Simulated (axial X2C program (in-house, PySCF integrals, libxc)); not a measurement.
# RfCl⁺: properties at the nuclei

Wanted for RfCl⁺: properties at the nuclei, at the two-component level.

Program: an in-house X2C program for linear molecules on PySCF integrals. Level of theory: two-component X2C with atomic mean-field terms, Rf dyall-cv3z, Cl dyall-av3z. These are calculated values, not measurements.

## (1) The job

File task.json:

```json
{
 "zs": [
  104,
  17
 ],
 "q": 1,
 "bas": [
  "dyall-cv3z",
  "dyall-av3z"
 ],
 "r0": 2.56,
 "levels": [
  "PBE0",
  "HF",
  "TPSSh",
  "BP86",
  "PBE"
 ],
 "nst": 3
}
```

Keys: zs atomic numbers; q charge; bas basis sets; r0 starting distance in Å; levels methods (HF also brings MP2); nst determinants followed.

On the command line:

```sh
$ python soeom.py task.json out
```

Nuclei are Gaussian, cores are contracted, and the Gaunt term is on.

## (2) Expectation values, lowest determinant

R = 2.267 Å. State: Ω = 0 (closed shell).

Output of the PBE0 run:

```text
two-component X2C + atomic mean field  PBE0
basis functions 284  fitting functions 1271  grid points 5080
iter        total energy     max residual
   1     -39100.927088725     4.92e-05
   2     -39100.927088725     3.36e-07
converged
one-electron -53569.66442866  Coulomb 14750.30135153  exact exchange -158.56059357  xc functional -488.07644334  nuclear repulsion 412.69753370  atomic mean-field constant -47.62450840
```

The highest occupied spinor is 57% Rf s, 22% Rf d, 10% Cl p.

```
level  qzz Rf (a.u.)  qzz Cl (a.u.)
 PBE0         -10.26           0.39
   HF         -16.04           0.32
TPSSh          -9.80           0.35
 BP86          -8.81           0.32
  PBE          -8.82           0.34
```

Eeff is the effective electric field on the electron dipole moment in this Ω state and Ws the scalar–pseudoscalar constant (defined with the proton number Z and per Ω); A∥ is the parallel hyperfine constant, which follows by multiplying with the nuclear g factor gI = μI/(I μN); qzz is the electric field gradient, eQq0 = 234.96 MHz × Q/barn × qzz. The operators were transformed with the bare-nucleus X2C matrices.

## (3) Expectation values, a higher determinant

R = 2.267 Å. State: Ω = 1 (excess of +ω over −ω: ω = -1/2, ω = 3/2), 0.84 eV above the lowest in the PBE0 search for states (made at or near this distance, with looser thresholds).

Output of the PBE0 run:

```text
two-component X2C + atomic mean field  PBE0
basis functions 284  fitting functions 1271  grid points 5080
iter        total energy     max residual
   1     -39100.896152310     4.54e-05
   2     -39100.896152311     8.23e-07
converged
one-electron -53575.10107043  Coulomb 14755.87972756  exact exchange -158.59243606  xc functional -488.15539870  nuclear repulsion 412.69753370  atomic mean-field constant -47.62450840
```

The highest occupied spinor is 98% Rf d.

```
level  Eeff magnitude (GV/cm)  Ws magnitude Rf (kHz)  A∥/gI Rf (MHz)  qzz Rf (a.u.)  A∥/gI Cl (MHz)  qzz Cl (a.u.)
 PBE0                     244                    490          -21600          -3.64           -51.2           0.67
   HF                     288                    577          -23300          -8.11           -43.4           0.48
TPSSh                     224                    448          -21200          -3.13           -49.8           0.65
 BP86                     235                    471          -20600          -2.39           -55.4           0.67
  PBE                     232                    465          -20300          -2.55           -53.9           0.69
```

## (4) Expectation values, a higher determinant

R = 2.267 Å. State: Ω = 2 (excess of +ω over −ω: ω = 1/2, ω = 3/2), 1.53 eV above the lowest in the PBE0 search for states (made at or near this distance, with looser thresholds).

Output of the PBE0 run:

```text
two-component X2C + atomic mean field  PBE0
basis functions 284  fitting functions 1271  grid points 5080
iter        total energy     max residual
   1     -39100.870718001     8.96e-05
   2     -39100.870718002     1.67e-06
converged
one-electron -53574.47747231  Coulomb 14755.24564543  exact exchange -158.58165854  xc functional -488.13025789  nuclear repulsion 412.69753370  atomic mean-field constant -47.62450840
```

The highest occupied spinor is 95% Rf d.

```
level  Eeff magnitude (GV/cm)  Ws magnitude Rf (kHz)  A∥/gI Rf (MHz)  qzz Rf (a.u.)  A∥/gI Cl (MHz)  qzz Cl (a.u.)
 PBE0                     309                    317           12500          -5.47            34.7           0.66
   HF                     529                    548           12300         -11.27            32.2           0.43
TPSSh                     276                    282           12500          -5.12            35.7           0.64
 BP86                     274                    281           12100          -4.16              38           0.69
  PBE                     270                    277           12100          -4.19            37.6           0.71
```

## (5) What came out

| quantity | value |
| --- | --- |
| lowest determinant | Ω = 0 (closed shell) |
| qzz Rf (a.u.), PBE0 | -10.26 |
| qzz Cl (a.u.), PBE0 | 0.39 |
| higher determinant | Ω = 1 (excess of +ω over −ω: ω = -1/2, ω = 3/2) |
| Eeff magnitude (GV/cm), PBE0, higher determinant | 244 |
| Ws magnitude Rf (kHz), PBE0, higher determinant | 490 |
| A∥/gI Rf (MHz), PBE0, higher determinant | -21600 |
| qzz Rf (a.u.), PBE0, higher determinant | -3.64 |
| higher determinant | Ω = 2 (excess of +ω over −ω: ω = 1/2, ω = 3/2) |
| Eeff magnitude (GV/cm), PBE0, higher determinant | 309 |
| Ws magnitude Rf (kHz), PBE0, higher determinant | 317 |
| A∥/gI Rf (MHz), PBE0, higher determinant | 12500 |
| qzz Rf (a.u.), PBE0, higher determinant | -5.47 |

What this shows: The expectation values come from single determinants, which for open shells can mix terms of unlike spin or miss the lowest Ω, so a determinant need not be a state. Eeff is the effective electric field on the electron dipole moment in this Ω state and Ws the scalar–pseudoscalar constant (defined with the proton number Z and per Ω); A∥ is the parallel hyperfine constant, which follows by multiplying with the nuclear g factor gI = μI/(I μN); qzz is the electric field gradient, eQq0 = 234.96 MHz × Q/barn × qzz. The operators were transformed with the bare-nucleus X2C matrices.

Timing: 3 timed runs behind this (inputs of 2 atoms) took 5.5 to 9.1 s of wall time each, on one thread of Arm Neoverse V2. The hosts were shared with other jobs.
